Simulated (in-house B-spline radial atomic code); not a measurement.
**Bk²⁺ in a hard spherical wall**

Aim: energy and levels of Bk²⁺ squeezed by an impenetrable sphere of shrinking radius. More than one configuration is followed.

The numbers are computed with in-house B-spline radial atomic code version 1 (scalar-relativistic (spin-free one-electron X2C) PBE, spherical fractional occupations, Fermi nucleus, basis-set limit), except any that are marked as measured or tabulated.

**1. The atom as given**

```
element       : berkelium (Z = 97)
charge        : +2
electrons     : 95
configuration : [Rn] 5f9
Hamiltonian   : scalar-relativistic (X2C)
nucleus       : Fermi, rms radius 5.815 fm
```

Outer shells as boxes (Hund's rule):

[Rn] 5f9
```
[Rn] core
5f [↑↓][↑↓][↑ ][↑ ][↑ ][↑ ][↑ ]
```

The boxes only draw the filling; these runs are spin-restricted and spherical.

Input settings:

```ini
Z = 97
electrons = 95.0
configuration = [Rn] 5f9
hamiltonian = x2c
method = pbe,pbe
spin_polarised = False
nucleus = fermi
rms_radius = 5.815319278795736
mass_number = 247
atomic_mass = 247.070305889
speed_of_light = 137.035999084
```

From the earlier run of the reference: total energy -32088.094944 hartree. Levels, eight at most:

| orbital | occupation | energy (eV) | <r> (bohr) |
| --- | --- | --- | --- |
| 4d | 10 | -901.80 | 0.3299 |
| 4f | 14 | -502.24 | 0.3218 |
| 5s | 2 | -396.52 | 0.6022 |
| 5p | 6 | -268.25 | 0.6771 |
| 5d | 10 | -134.77 | 0.7906 |
| 6s | 2 | -67.964 | 1.333 |
| 6p | 6 | -38.078 | 1.665 |
| 5f | 9 | -17.481 | 1.226 |

**2. Wall at 8.38 bohr, configuration [Rn] 5f9**

Changes to the settings of step 1:

```diff
@@ -11 +11,2 @@
 speed_of_light = 137.035999084
+wall_radius = 8.38
```

Results of the run (chosen fields of its result record, rounded):

```text
{
  "status": "converged",
  "scf [iteration, energy, orbital gradient]": [
    [1, -32064.8948484, 1.77],
    [2, -32074.5849772, 0.76],
    [3, -32087.330411, 0.144],
    [4, -32088.0112123, 0.0423],
    [5, -32088.0749084, 0.032],
    [6, -32088.0938612, 0.00634],
    [7, -32088.0935619, 0.00497],
    [8, -32088.094915, 0.00067],
    [9, -32088.0949356, 7.28e-06],
    [10, -32088.0949356, 3.59e-07]
  ],
  "energy [hartree]": {"total": -32088.0949356, "kinetic": 40529.1297886, "nuclear": -83959.9358241, "coulomb": 11880.4626462, "xc": -537.751546318},
  "orbitals [hartree, bohr; first row names the columns]": [
    ["name", "occ", "eps", "<r>"],
    ["1s", 2.0, -4830.4, 0.011623],
    ["2s", 2.0, -921.88268, 0.051753],
    ["2p", 6.0, -758.65631, 0.049055],
    ["3s", 2.0, -237.09755, 0.13573],
    ["3p", 6.0, -192.12818, 0.14056],
    ["3d", 10.0, -153.02954, 0.12937],
    ["4s", 2.0, -62.606636, 0.29372],
    ["4p", 6.0, -47.843273, 0.31706],
    ["4d", 10.0, -33.140468, 0.32989],
    ["5s", 2.0, -14.571742, 0.60222],
    ["5p", 6.0, -9.8579865, 0.67711],
    ["4f", 14.0, -18.456918, 0.32177],
    ["5d", 10.0, -4.952813, 0.79056],
    ["6s", 2.0, -2.497583, 1.3331],
    ["6p", 6.0, -1.3993227, 1.6648],
    ["5f", 9.0, -0.64236045, 1.2261]
  ],
  "sum_r [bohr^k]": {"-1": 917.5328, "1": 49.98601, "2": 54.74235},
  "energy_minus_base [hartree]": 8.15594103e-06
}
```

Wall time 0.12 s (1 thread, shared host).

energy_minus_base is the energy less that of the reference run.

**3. Wall at 3.8 bohr, configuration [Rn] 5f9**

Changes to the settings of step 2:

```diff
@@ -11,2 +11,2 @@
 speed_of_light = 137.035999084
-wall_radius = 8.38
+wall_radius = 3.8
```

Result record:

```text
{
  "status": "converged",
  "scf [iteration, energy, orbital gradient]": [
    [1, -32084.5886222, 1.77],
    [2, -32086.4211338, 0.184],
    [3, -32087.8901203, 0.0795],
    [4, -32087.9597847, 0.0253],
    [5, -32087.955723, 0.0138],
    [6, -32087.9561257, 0.0145],
    [7, -32087.9655201, 0.00135],
    [8, -32087.965616, 1.82e-05],
    [9, -32087.965616, 3.03e-06],
    [10, -32087.965616, 2.91e-07]
  ],
  "energy [hartree]": {"total": -32087.965616, "kinetic": 40530.1087117, "nuclear": -83969.3856835, "coulomb": 11889.2288586, "xc": -537.917502744},
  "orbitals [hartree, bohr; first row names the columns]": [
    ["name", "occ", "eps", "<r>"],
    ["1s", 2.0, -4830.3021, 0.011623],
    ["2s", 2.0, -921.78451, 0.051753],
    ["2p", 6.0, -758.55816, 0.049055],
    ["3s", 2.0, -236.9987, 0.13573],
    ["3p", 6.0, -192.02936, 0.14056],
    ["3d", 10.0, -152.93074, 0.12937],
    ["4s", 2.0, -62.509029, 0.29373],
    ["4p", 6.0, -47.74587, 0.31707],
    ["4d", 10.0, -33.043173, 0.3299],
    ["5s", 2.0, -14.477029, 0.60229],
    ["5p", 6.0, -9.7645463, 0.67728],
    ["4f", 14.0, -18.359435, 0.32178],
    ["5d", 10.0, -4.8620827, 0.79124],
    ["6s", 2.0, -2.4257988, 1.3362],
    ["6p", 6.0, -1.3302578, 1.6367],
    ["5f", 9.0, -0.55934352, 1.1953]
  ],
  "sum_r [bohr^k]": {"-1": 917.63, "1": 49.55376, "2": 52.57112},
  "energy_minus_base [hartree]": 0.129327817
}
```

It took 0.11 s on 1 thread, shared host.

**4. Wall at 1.72 bohr, configuration [Rn] 5f9**

Changes to the settings of step 3:

```diff
@@ -11,2 +11,2 @@
 speed_of_light = 137.035999084
-wall_radius = 3.8
+wall_radius = 1.72
```

Result record:

```text
{
  "status": "converged",
  "scf [iteration, energy, orbital gradient]": [
    [1, -32054.9050537, 1.79],
    [2, -32057.3480183, 0.389],
    [3, -32059.7394304, 0.0614],
    [4, -32059.7575368, 0.0245],
    [5, -32059.7581161, 0.00344],
    [6, -32059.758172, 0.00143],
    [7, -32059.7581992, 4.72e-05],
    [8, -32059.7581992, 6.59e-07]
  ],
  "energy [hartree]": {"total": -32059.7581992, "kinetic": 40658.5062837, "nuclear": -84372.2319781, "coulomb": 12199.0004061, "xc": -545.032910977},
  "orbitals [hartree, bohr; first row names the columns]": [
    ["name", "occ", "eps", "<r>"],
    ["1s", 2.0, -4826.2039, 0.011623],
    ["2s", 2.0, -917.82969, 0.051755],
    ["2p", 6.0, -754.59762, 0.049058],
    ["3s", 2.0, -233.14884, 0.13576],
    ["3p", 6.0, -188.18532, 0.1406],
    ["3d", 10.0, -149.079, 0.12942],
    ["4s", 2.0, -58.8701, 0.29415],
    ["4p", 6.0, -44.138879, 0.31774],
    ["4d", 10.0, -29.456417, 0.33104],
    ["5s", 2.0, -11.332867, 0.61134],
    ["5p", 6.0, -6.7696646, 0.69241],
    ["4f", 14.0, -14.762271, 0.32397],
    ["5d", 10.0, -2.0370387, 0.80119],
    ["6s", 2.0, 0.82770209, 1.062],
    ["6p", 6.0, 2.8883534, 1.0811],
    ["5f", 9.0, 2.4408401, 0.93152]
  ],
  "sum_r [bohr^k]": {"-1": 921.792, "1": 43.5546, "2": 34.31399},
  "energy_minus_base [hartree]": 28.3367445
}
```

Run time: 0.09 s. Hardware: 1 thread, shared host.

**5. Wall at 8.38 bohr, configuration [Xe] 4f14 5d10 5f10 6s2 6p5**

Changes to the settings of step 4:

```diff
@@ -2,3 +2,3 @@
 electrons = 95.0
-configuration = [Rn] 5f9
+configuration = [Xe] 4f14 5d10 5f10 6s2 6p5
 hamiltonian = x2c
@@ -11,2 +11,2 @@
 speed_of_light = 137.035999084
-wall_radius = 1.72
+wall_radius = 8.38
```

Result record:

```text
{
  "status": "converged",
  "scf [iteration, energy, orbital gradient]": [
    [1, -32061.9973028, 1.77],
    [2, -32072.1362011, 0.806],
    [3, -32086.4495507, 0.15],
    [4, -32087.2246208, 0.0519],
    [5, -32087.298491, 0.0341],
    [6, -32087.3222731, 0.00968],
    [7, -32087.3223327, 0.00735],
    [8, -32087.3253995, 0.0009],
    [9, -32087.3254391, 9.74e-06],
    [10, -32087.3254391, 4.5e-07]
  ],
  "energy [hartree]": {"total": -32087.3254391, "kinetic": 40527.6173963, "nuclear": -83963.7986157, "coulomb": 11886.7160261, "xc": -537.860245697},
  "orbitals [hartree, bohr; first row names the columns]": [
    ["name", "occ", "eps", "<r>"],
    ["1s", 2.0, -4830.3562, 0.011623],
    ["2s", 2.0, -921.82066, 0.051753],
    ["2p", 6.0, -758.59538, 0.049055],
    ["3s", 2.0, -237.01921, 0.13573],
    ["3p", 6.0, -192.04987, 0.14056],
    ["3d", 10.0, -152.95156, 0.12937],
    ["4s", 2.0, -62.529095, 0.29373],
    ["4p", 6.0, -47.766048, 0.31706],
    ["4d", 10.0, -33.063085, 0.32989],
    ["5s", 2.0, -14.49497, 0.60242],
    ["5p", 6.0, -9.7849714, 0.67763],
    ["4f", 14.0, -18.377999, 0.32178],
    ["5d", 10.0, -4.8877294, 0.79224],
    ["5f", 10.0, -0.60380625, 1.255],
    ["6s", 2.0, -2.4709185, 1.3391],
    ["6p", 5.0, -1.3852707, 1.6755]
  ],
  "sum_r [bohr^k]": {"-1": 917.5726, "1": 49.92153, "2": 54.8008},
  "energy_minus_base [hartree]": 0.769504722
}
```

Run time: 0.12 s. Hardware: 1 thread, shared host.

**6. Wall at 3.8 bohr, configuration [Xe] 4f14 5d10 5f10 6s2 6p5**

Changes to the settings of step 5:

```diff
@@ -11,2 +11,2 @@
 speed_of_light = 137.035999084
-wall_radius = 8.38
+wall_radius = 3.8
```

Result record:

```text
{
  "status": "converged",
  "scf [iteration, energy, orbital gradient]": [
    [1, -32084.015114, 1.77],
    [2, -32085.7150709, 0.175],
    [3, -32087.0822683, 0.0807],
    [4, -32087.1698704, 0.0249],
    [5, -32087.1525934, 0.0235],
    [6, -32087.1695878, 0.0159],
    [7, -32087.1804575, 0.00171],
    [8, -32087.1806175, 1.96e-05],
    [9, -32087.1806176, 6.43e-06],
    [10, -32087.1806176, 4.37e-07]
  ],
  "energy [hartree]": {"total": -32087.1806176, "kinetic": 40528.6239667, "nuclear": -83974.6193646, "coulomb": 11896.8647934, "xc": -538.050013058},
  "orbitals [hartree, bohr; first row names the columns]": [
    ["name", "occ", "eps", "<r>"],
    ["1s", 2.0, -4830.244, 0.011623],
    ["2s", 2.0, -921.70768, 0.051753],
    ["2p", 6.0, -758.48245, 0.049055],
    ["3s", 2.0, -236.90503, 0.13573],
    ["3p", 6.0, -191.93572, 0.14056],
    ["3d", 10.0, -152.83744, 0.12937],
    ["4s", 2.0, -62.416208, 0.29373],
    ["4p", 6.0, -47.653378, 0.31707],
    ["4d", 10.0, -32.950521, 0.32989],
    ["5s", 2.0, -14.38506, 0.6025],
    ["5p", 6.0, -9.6765079, 0.67784],
    ["4f", 14.0, -18.265195, 0.32179],
    ["5d", 10.0, -4.7824432, 0.79305],
    ["5f", 10.0, -0.50802648, 1.2167],
    ["6s", 2.0, -2.38799, 1.3431],
    ["6p", 5.0, -1.306607, 1.6469]
  ],
  "sum_r [bohr^k]": {"-1": 917.6838, "1": 49.41393, "2": 52.22234},
  "energy_minus_base [hartree]": 0.914326219
}
```

It took 0.11 s on 1 thread, shared host.

**7. Wall at 1.72 bohr, configuration [Xe] 4f14 5d10 5f10 6s2 6p5**

Changes to the settings of step 6:

```diff
@@ -11,2 +11,2 @@
 speed_of_light = 137.035999084
-wall_radius = 3.8
+wall_radius = 1.72
```

Result record:

```text
{
  "status": "converged",
  "scf [iteration, energy, orbital gradient]": [
    [1, -32055.1052528, 1.79],
    [2, -32057.4924635, 0.403],
    [3, -32060.1807751, 0.0603],
    [4, -32060.1967211, 0.0243],
    [5, -32060.1972811, 0.00325],
    [6, -32060.1973199, 0.00121],
    [7, -32060.1973405, 4.9e-05],
    [8, -32060.1973405, 9.81e-08]
  ],
  "energy [hartree]": {"total": -32060.1973405, "kinetic": 40649.3873587, "nuclear": -84369.5682706, "coulomb": 12205.1048749, "xc": -545.121303462},
  "orbitals [hartree, bohr; first row names the columns]": [
    ["name", "occ", "eps", "<r>"],
    ["1s", 2.0, -4826.2227, 0.011623],
    ["2s", 2.0, -917.80134, 0.051754],
    ["2p", 6.0, -754.57208, 0.049057],
    ["3s", 2.0, -233.08041, 0.13576],
    ["3p", 6.0, -188.11682, 0.14059],
    ["3d", 10.0, -149.01132, 0.12941],
    ["4s", 2.0, -58.797534, 0.29414],
    ["4p", 6.0, -44.066166, 0.31772],
    ["4d", 10.0, -29.382752, 0.331],
    ["5s", 2.0, -11.248394, 0.61154],
    ["5p", 6.0, -6.6890967, 0.693],
    ["4f", 14.0, -14.685429, 0.32394],
    ["5d", 10.0, -1.9648439, 0.8025],
    ["5f", 10.0, 2.5016758, 0.9335],
    ["6s", 2.0, 0.87355031, 1.0628],
    ["6p", 5.0, 2.9325141, 1.0815]
  ],
  "sum_r [bohr^k]": {"-1": 921.7653, "1": 43.44411, "2": 34.05584},
  "energy_minus_base [hartree]": 27.8976033
}
```

Wall time 0.09 s (1 thread, shared host).

**8. Wall at 8.38 bohr, configuration [Xe] 4f14 5d9 5f9 6s2 6p6 6f1**

Input settings:

```ini
Z = 97
electrons = 95.0
configuration = [Xe] 4f14 5d9 5f9 6s2 6p6 6f1
hamiltonian = x2c
method = pbe,pbe
spin_polarised = False
nucleus = fermi
rms_radius = 5.815319278795736
mass_number = 247
atomic_mass = 247.070305889
speed_of_light = 137.035999084
wall_radius = 8.38
```

Result record:

```text
{
  "status": "converged",
  "scf [iteration, energy, orbital gradient]": [
    [1, -32057.0023494, 1.77],
    [2, -32068.3749802, 0.776],
    [3, -32082.2524055, 0.152],
    [4, -32083.0046611, 0.0413],
    [5, -32083.0735369, 0.0328],
    [6, -32083.0871434, 0.00183],
    [7, -32083.0872195, 0.000267],
    [8, -32083.0872215, 9.34e-05],
    [9, -32083.0872219, 2.86e-05],
    [10, -32083.0872219, 5.82e-07]
  ],
  "energy [hartree]": {"total": -32083.0872219, "kinetic": 40524.6945162, "nuclear": -83908.0600008, "coulomb": 11837.2693811, "xc": -536.991118461},
  "orbitals [hartree, bohr; first row names the columns]": [
    ["name", "occ", "eps", "<r>"],
    ["1s", 2.0, -4830.9419, 0.011623],
    ["2s", 2.0, -922.42566, 0.051753],
    ["2p", 6.0, -759.20046, 0.049054],
    ["3s", 2.0, -237.60363, 0.13573],
    ["3p", 6.0, -192.63368, 0.14055],
    ["3d", 10.0, -153.53914, 0.12936],
    ["4s", 2.0, -63.099881, 0.2937],
    ["4p", 6.0, -48.33513, 0.31703],
    ["4d", 10.0, -33.631607, 0.32982],
    ["5s", 2.0, -15.025472, 0.6013],
    ["5p", 6.0, -10.295716, 0.67533],
    ["4f", 14.0, -18.945457, 0.32164],
    ["5d", 9.0, -5.365812, 0.78579],
    ["5f", 9.0, -0.98020746, 1.1441],
    ["6s", 2.0, -2.8036114, 1.3116],
    ["6p", 6.0, -1.6561647, 1.6113],
    ["6f", 1.0, -0.18359451, 4.728]
  ],
  "sum_r [bohr^k]": {"-1": 916.9997, "1": 52.76295, "2": 74.02946},
  "energy_minus_base [hartree]": 5.00772184
}
```

Wall time 0.14 s (1 thread, shared host).

**9. Wall at 3.8 bohr, configuration [Xe] 4f14 5d9 5f9 6s2 6p6 6f1**

Changes to the settings of step 8:

```diff
@@ -11,2 +11,2 @@
 speed_of_light = 137.035999084
-wall_radius = 8.38
+wall_radius = 3.8
```

Result record:

```text
{
  "status": "converged",
  "scf [iteration, energy, orbital gradient]": [
    [1, -32078.1831388, 1.77],
    [2, -32080.2898595, 0.22],
    [3, -32082.2458175, 0.085],
    [4, -32082.3054131, 0.0266],
    [5, -32082.3073056, 0.00646],
    [6, -32082.308016, 0.00555],
    [7, -32082.3093887, 0.00105],
    [8, -32082.3093954, 1.38e-05],
    [9, -32082.3093954, 2.07e-06],
    [10, -32082.3093954, 8.9e-08]
  ],
  "energy [hartree]": {"total": -32082.3093954, "kinetic": 40526.7016299, "nuclear": -83931.3949313, "coulomb": 11859.6929983, "xc": -537.309092312},
  "orbitals [hartree, bohr; first row names the columns]": [
    ["name", "occ", "eps", "<r>"],
    ["1s", 2.0, -4830.7002, 0.011623],
    ["2s", 2.0, -922.18106, 0.051753],
    ["2p", 6.0, -758.95603, 0.049054],
    ["3s", 2.0, -237.35642, 0.13573],
    ["3p", 6.0, -192.38654, 0.14055],
    ["3d", 10.0, -153.29198, 0.12936],
    ["4s", 2.0, -62.855498, 0.29371],
    ["4p", 6.0, -48.091205, 0.31703],
    ["4d", 10.0, -33.38789, 0.32983],
    ["5s", 2.0, -14.787143, 0.60143],
    ["5p", 6.0, -10.059635, 0.67559],
    ["4f", 14.0, -18.701245, 0.32167],
    ["5d", 9.0, -5.1334256, 0.78656],
    ["5f", 9.0, -0.7601051, 1.1436],
    ["6s", 2.0, -2.5920351, 1.317],
    ["6p", 6.0, -1.455265, 1.6052],
    ["6f", 1.0, 0.62171763, 2.3341]
  ],
  "sum_r [bohr^k]": {"-1": 917.2399, "1": 50.34829, "2": 55.61252},
  "energy_minus_base [hartree]": 5.7855484
}
```

Run time: 0.11 s. Hardware: 1 thread, shared host.

**10. Wall at 1.72 bohr, configuration [Xe] 4f14 5d9 5f9 6s2 6p6 6f1**

Changes to the settings of step 9:

```diff
@@ -11,2 +11,2 @@
 speed_of_light = 137.035999084
-wall_radius = 3.8
+wall_radius = 1.72
```

Result record:

```text
{
  "status": "converged",
  "scf [iteration, energy, orbital gradient]": [
    [1, -32043.7911064, 1.79],
    [2, -32046.2585257, 0.384],
    [3, -32048.3310616, 0.0625],
    [4, -32048.3514309, 0.0245],
    [5, -32048.3520223, 0.00387],
    [6, -32048.3521047, 0.0017],
    [7, -32048.3521385, 4.61e-05],
    [8, -32048.3521385, 5.65e-07]
  ],
  "energy [hartree]": {"total": -32048.3521385, "kinetic": 40665.6022366, "nuclear": -84359.551673, "coulomb": 12190.412623, "xc": -544.815325119},
  "orbitals [hartree, bohr; first row names the columns]": [
    ["name", "occ", "eps", "<r>"],
    ["1s", 2.0, -4826.3356, 0.011623],
    ["2s", 2.0, -917.94556, 0.051754],
    ["2p", 6.0, -754.7156, 0.049057],
    ["3s", 2.0, -233.22032, 0.13576],
    ["3p", 6.0, -188.25727, 0.1406],
    ["3d", 10.0, -149.15334, 0.12941],
    ["4s", 2.0, -58.960744, 0.29418],
    ["4p", 6.0, -44.23284, 0.3178],
    ["4d", 10.0, -29.552155, 0.33112],
    ["5s", 2.0, -11.444108, 0.61112],
    ["5p", 6.0, -6.8764528, 0.6917],
    ["4f", 14.0, -14.852194, 0.32414],
    ["5d", 9.0, -2.1335891, 0.79959],
    ["5f", 9.0, 2.3594614, 0.92917],
    ["6s", 2.0, 0.76457985, 1.0611],
    ["6p", 6.0, 2.8271627, 1.0808],
    ["6f", 1.0, 9.2851475, 0.995]
  ],
  "sum_r [bohr^k]": {"-1": 921.6616, "1": 43.70796, "2": 34.68505},
  "energy_minus_base [hartree]": 39.7428052
}
```

Run time: 0.11 s. Hardware: 1 thread, shared host.

**11. Results**

| configuration | radius (bohr) | energy above the free system (eV) | highest level (eV) |
| --- | --- | --- | --- |
| [Rn] 5f9 | 8.38 | below noise | -17.480 (5f) |
| [Rn] 5f9 | 3.8 | 3.519 | -15.221 (5f) |
| [Rn] 5f9 | 1.72 | 771.08 | 78.596 (6p) |
| [Xe] 4f14 5d10 5f10 6s2 6p5 | 8.38 | 20.939 | -16.430 (5f) |
| [Xe] 4f14 5d10 5f10 6s2 6p5 | 3.8 | 24.880 | -13.824 (5f) |
| [Xe] 4f14 5d10 5f10 6s2 6p5 | 1.72 | 759.13 | 79.798 (6p) |
| [Xe] 4f14 5d9 5f9 6s2 6p6 6f1 | 8.38 | 136.27 | -4.996 (6f) |
| [Xe] 4f14 5d9 5f9 6s2 6p6 6f1 | 3.8 | 157.43 | 16.918 (6f) |
| [Xe] 4f14 5d9 5f9 6s2 6p6 6f1 | 1.72 | 1081.46 | 252.66 (6f) |

For [Rn] 5f9 the energy above the free reference is below noise at 8.38 bohr and 771.08 eV at 1.72 bohr. Its highest level passes zero between 3.8 and 1.72 bohr; in smaller spheres the level is positive, pushed up by confinement, and the wall keeps the electron in. The order of [Rn] 5f9 and [Xe] 4f14 5d10 5f10 6s2 6p5 turns between 3.8 and 1.72 bohr, so at equal radius strong confinement favours [Xe] 4f14 5d10 5f10 6s2 6p5. At 1.72 bohr the lowest of all 3 is [Xe] 4f14 5d10 5f10 6s2 6p5. A hard wall is a crude model of an atom's surroundings.
